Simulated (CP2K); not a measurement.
**PM6 run of C2H6NSi (SMILES [N]=CC[SiH3])**

What is the energy change on altering one bond length of C2H6NSi at PM6? 

The calculation is run with CP2K 2026.2.

2 further runs of the same task are left out: 2 set aside as unsound or not needed.

**1. The structure to begin with**

C2H6NSi: 10 atoms, total charge 0, spin state doublet. SMILES: `[N]=CC[SiH3]`. The coordinates come from a GFN2-xTB relaxation.

Bond lengths: N1–C2 1.220 Å, C2–C3 1.502 Å, C3–Si4 1.914 Å, C2–H5 1.101 Å, C3–H6 1.090 Å, C3–H7 1.089 Å, Si4–H8 1.459 Å, Si4–H9 1.465 Å, Si4–H10 1.463 Å. Some angles: N1–C2–C3 127.6°, C2–C3–Si4 109.7°, N1–C2–H5 120.5°, C3–C2–H5 112.0°, C2–C3–H6 109.0°, C2–C3–H7 108.9°, Si4–C3–H6 110.2°, Si4–C3–H7 110.4°, C3–Si4–H8 109.3°, C3–Si4–H9 108.1°.

**2. Energy and gradient at PM6**

molecule.xyz reads:

```xyz
10

N     -1.116690     0.480680    -2.135060
C     -0.663970     0.844300    -1.061680
C      0.575350     0.345840    -0.374370
Si     0.094560    -0.872990     1.020630
H     -1.184580     1.611640    -0.467420
H      1.118220     1.195840     0.038760
H      1.210640    -0.149100    -1.107830
H     -0.590990    -2.022380     0.440270
H     -0.779860    -0.168030     1.961250
H      1.337340    -1.265800     1.685450
```

molecule.inp reads:

```
&GLOBAL
  PROJECT molecule
  RUN_TYPE ENERGY_FORCE
  PRINT_LEVEL MEDIUM
&END GLOBAL

&FORCE_EVAL
  METHOD Quickstep
  &DFT
    CHARGE 0
    MULTIPLICITY 2
    SPIN_POLARIZED T
    ! Quickstep
    &QS
      METHOD PM6
      EPS_DEFAULT 1.0E-10
      &SE
        &COULOMB
          CUTOFF [angstrom] 50
          RC_RANGE [angstrom] 0
        &END COULOMB
        &EXCHANGE
          CUTOFF [angstrom] 50
          RC_RANGE [angstrom] 0
        &END EXCHANGE
      &END SE
    &END QS
    &POISSON
      PERIODIC NONE
      POISSON_SOLVER ANALYTIC
    &END POISSON
    &SCF
      SCF_GUESS ATOMIC
      EPS_SCF 1.0E-07
      MAX_SCF 150
      ADDED_MOS 8
      &DIAGONALIZATION
        ALGORITHM STANDARD
      &END DIAGONALIZATION
      &MIXING
        METHOD DIRECT_P_MIXING
        ALPHA 0.4
      &END MIXING
    &END SCF
    ! extra output
    &PRINT
      &MOMENTS
        PERIODIC F
        REFERENCE COM
        MAX_MOMENT 1
      &END MOMENTS
      &MO ON
        ENERGIES T
        OCCUPATION_NUMBERS T
        NDIGITS 6
        &EACH
          QS_SCF 0
        &END EACH
        ADD_LAST NUMERIC
      &END MO
      &HIRSHFELD OFF
      &END HIRSHFELD
    &END PRINT
  &END DFT
  ! atoms, cell and kinds
  &SUBSYS
    ! box in angstrom
    &CELL
      ABC [angstrom] 12.5 13.6 14.1
      PERIODIC NONE
    &END CELL
    &TOPOLOGY
      COORD_FILE_NAME molecule.xyz
      COORD_FILE_FORMAT XYZ
      &CENTER_COORDINATES
      &END CENTER_COORDINATES
    &END TOPOLOGY
  &END SUBSYS
  ! extra output
  &PRINT
    &FORCES ON
    &END FORCES
  &END PRINT
&END FORCE_EVAL
```

The run is started by

```console
$ OMP_NUM_THREADS=1 cp2k.psmp -i molecule.inp > molecule.out 2>&1
```

Output:

```text
CP2K| version string:                                       CP2K version 2026.2
[...]
 GLOBAL| Method name                                                        CP2K
[...]
 GLOBAL| Run type                                                   ENERGY_FORCE
[...]
                             - Atoms:                                         10
[...]
                             - Spherical basis functions:                     27
[...]
 Number of electrons:                                                         12
[...]
     1 P_Mix/Diag. 0.40E+00    0.0     0.35288183       -15.0208338954 -1.50E+01
[...]
    26 DIIS/Diag.  0.11E-06    0.0     0.00000009       -21.2018888432 -2.91E-13
  *** SCF run converged in    26 steps ***
  Core-core repulsion energy [eV]:                           1292.40737598795408
  Core Hamiltonian energy [eV]:                              -898.73395062480449
  Two-electron integral energy [eV]:                        -1941.21232231949807
  Electronic energy [eV]:                                   -1869.34011178455330
  Total energy [eV]:                                         -576.93273579659956
  Atomic reference energy [eV]:                               579.24211893003462
  Heat of formation [kcal/mol]:                                53.25564443019615
[...]
 SE_DIPOLE| Moment [Debye]         -1.43452722      -0.55045336      -3.03666548
 SE_DIPOLE| Derivative [a.u.]       0.00000000       0.00000000       0.00000000
 ENERGY| Total FORCE_EVAL ( QS ) energy [hartree]            -21.201888843209140
 FORCES| Atomic forces [hartree/bohr]
 FORCES|   Atom     x               y               z               |f|
 FORCES|      1 -2.72220535E-02 -2.34289313E-02 -7.01253434E-02   7.87878088E-02
 FORCES|      2  2.48098401E-02  1.72070498E-02  6.27399667E-02   6.96269643E-02
 FORCES|      3 -1.66490639E-02 -8.40968383E-03  8.69201746E-03   2.05782720E-02
 FORCES|      4  5.60505882E-03  1.15945291E-02 -1.06474519E-02   1.67098181E-02
 FORCES|      5 -5.52485700E-03  9.79111509E-03  5.61294069E-03   1.25656310E-02
 FORCES|      6  9.21396534E-03  7.03822172E-03  3.41108970E-03   1.20859114E-02
 FORCES|      7  1.19005407E-02 -5.60240748E-03 -6.04458434E-03   1.44757327E-02
 FORCES|      8 -2.84343840E-03 -6.07151544E-03 -1.03582671E-03   6.78390586E-03
 FORCES|      9 -3.02224459E-03  1.01819075E-03  3.96558713E-03   5.08886589E-03
 FORCES|     10  3.73225242E-03 -3.13656849E-03  3.43160466E-03   5.96185211E-03
 FORCES| Sum     2.91433544E-16 -3.15719673E-16  4.44089210E-16
 FORCES| Total atomic force                                       6.17922041E-16
[...]
```

Wall time 0.35 s (1 thread of Arm Neoverse V1, shared host).

**3. The distorted shape at the same level**

molecule.xyz reads:

```xyz
10

N     -0.810646     0.233947    -2.464274
C     -0.357926     0.597567    -1.390894
C      0.881394     0.099107    -0.703584
Si     0.400604    -1.119723     0.691416
H     -0.878536     1.364907    -0.796634
H      1.424264     0.949107    -0.290454
H      1.516684    -0.395833    -1.437044
H     -0.284946    -2.269113     0.111056
H     -0.779860    -0.168030     1.961250
H      1.643384    -1.512533     1.356236
```

run.inp reads:

```
&GLOBAL
 PROJECT run
 RUN_TYPE ENERGY_FORCE
 PRINT_LEVEL MEDIUM
&END GLOBAL

&FORCE_EVAL
 METHOD QS
 &DFT
  CHARGE 0
  MULTIPLICITY 2
  UKS T
  &QS
   METHOD PM6
   EPS_DEFAULT 1.0E-10
   &SE
    &COULOMB
     CUTOFF [angstrom] 50
     RC_RANGE [angstrom] 0
    &END COULOMB
    &EXCHANGE
     CUTOFF [angstrom] 50
     RC_RANGE [angstrom] 0
    &END EXCHANGE
   &END SE
  &END QS
  &POISSON
   PERIODIC NONE
   POISSON_SOLVER ANALYTIC
  &END POISSON
  &SCF
   SCF_GUESS ATOMIC
   EPS_SCF 1.0E-07
   MAX_SCF 150
   ADDED_MOS 8
   &DIAGONALIZATION
    ALGORITHM STANDARD
   &END DIAGONALIZATION
   &MIXING
    METHOD DIRECT_P_MIXING
    ALPHA 0.4
   &END MIXING
  &END SCF
  &PRINT
   &MOMENTS
    PERIODIC F
    REFERENCE COM
    MAX_MOMENT 1
   &END MOMENTS
   &MO ON
    ENERGIES T
    OCCUPATION_NUMBERS T
    NDIGITS 6
    &EACH
     QS_SCF 0
    &END EACH
    ADD_LAST NUMERIC
   &END MO
   &HIRSHFELD OFF
   &END HIRSHFELD
  &END PRINT
 &END DFT
 &SUBSYS
  &CELL
   ABC [angstrom] 12.5 13.6 14.4
   PERIODIC NONE
  &END CELL
  &TOPOLOGY
   COORD_FILE_NAME molecule.xyz
   COORD_FILE_FORMAT XYZ
   &CENTER_COORDINATES
   &END CENTER_COORDINATES
  &END TOPOLOGY
 &END SUBSYS
 &PRINT
  &FORCES ON
  &END FORCES
 &END PRINT
&END FORCE_EVAL
```

The run is started by

```console
$ OMP_NUM_THREADS=1 cp2k.psmp run.inp > run.out
```

Output:

```text
CP2K| version string:                                       CP2K version 2026.2
[...]
 GLOBAL| Method name                                                        CP2K
[...]
 GLOBAL| Run type                                                   ENERGY_FORCE
[...]
                             - Atoms:                                         10
[...]
                             - Spherical basis functions:                     27
[...]
 Number of electrons:                                                         12
[...]
     1 P_Mix/Diag. 0.40E+00    0.0     0.35062365       -15.1033867174 -1.51E+01
[...]
    34 DIIS/Diag.  0.50E-07    0.0     0.00000009       -21.1516309533 -9.24E-14
  *** SCF run converged in    34 steps ***
  Core-core repulsion energy [eV]:                           1280.18591982751445
  Core Hamiltonian energy [eV]:                              -895.89718996143472
  Two-electron integral energy [eV]:                        -1919.70775785503110
  Electronic energy [eV]:                                   -1855.75106888895039
  Total energy [eV]:                                         -575.56514906143582
  Atomic reference energy [eV]:                               579.24211893003462
  Heat of formation [kcal/mol]:                                84.79294624940347
[...]
 SE_DIPOLE| Moment [Debye]         -1.34318127      -0.61582253      -3.10504966
 SE_DIPOLE| Derivative [a.u.]       0.00000000       0.00000000       0.00000000
 ENERGY| Total FORCE_EVAL ( QS ) energy [hartree]            -21.151630953262220
 FORCES| Atomic forces [hartree/bohr]
 FORCES|   Atom     x               y               z               |f|
 FORCES|      1 -2.71473579E-02 -2.34115278E-02 -6.99993670E-02   7.86447078E-02
 FORCES|      2  2.46476858E-02  1.72090112E-02  6.25957520E-02   6.94398060E-02
 FORCES|      3 -1.72039946E-02 -7.08924945E-03  8.90030034E-03   2.06264450E-02
 FORCES|      4 -4.43917122E-02  5.01319917E-02  4.41491409E-02   8.02059060E-02
 FORCES|      5 -5.52550382E-03  9.80860167E-03  5.63497980E-03   1.25893946E-02
 FORCES|      6  9.31110034E-03  7.22294374E-03  3.27120739E-03   1.22298121E-02
 FORCES|      7  1.19009412E-02 -5.54541335E-03 -6.10883768E-03   1.44810879E-02
 FORCES|      8 -4.31664950E-03 -5.81867049E-03 -7.06922483E-04   7.27943188E-03
 FORCES|      9  4.90655610E-02 -4.01378011E-02 -5.25205183E-02   8.23217905E-02
 FORCES|     10  3.65992974E-03 -2.36988607E-03  4.78426498E-03   6.47307015E-03
 FORCES| Sum    -3.46944695E-16  3.88578059E-16  9.43689571E-16
 FORCES| Total atomic force                                       1.07792093E-15
[...]
```

Run time: 0.37 s. Hardware: 1 thread of Arm Neoverse V1, shared host.

**4. Summary of results**

At PM6:

| quantity | value |
| --- | --- |
| first shape: total energy | -21.20189 Eh |
| first shape: dipole moment | 3.40 D |
| first shape: HOMO energy (highest over α and β) | -10.60 eV |
| first shape: LUMO energy (lowest over α and β) | -0.04 eV |
| first shape: heat of formation at this unrelaxed shape | 53.3 kcal/mol |
| first shape: largest force on an atom | 4.051 eV/Å |
| distorted shape: total energy | -21.15163 Eh |
| distorted shape: dipole moment | 3.44 D |
| distorted shape: HOMO energy (highest over α and β) | -10.39 eV |
| distorted shape: LUMO energy (lowest over α and β) | -0.08 eV |
| distorted shape: heat of formation at this unrelaxed shape | 84.8 kcal/mol |
| distorted shape: largest force on an atom | 4.233 eV/Å |
| energy change with the Si4–H9 bond stretched from 1.465 to 1.978 Å | 1.368 eV |

What this shows: With the Si4–H9 bond stretched from 1.465 to 1.978 Å the energy rises by 1.37 eV (32 kcal/mol). The first shape isn't relaxed at this level, so the change isn't measured from a minimum. The largest force (first shape) is 4.05 eV/Å: the shape isn't a stationary point for this species at this level.
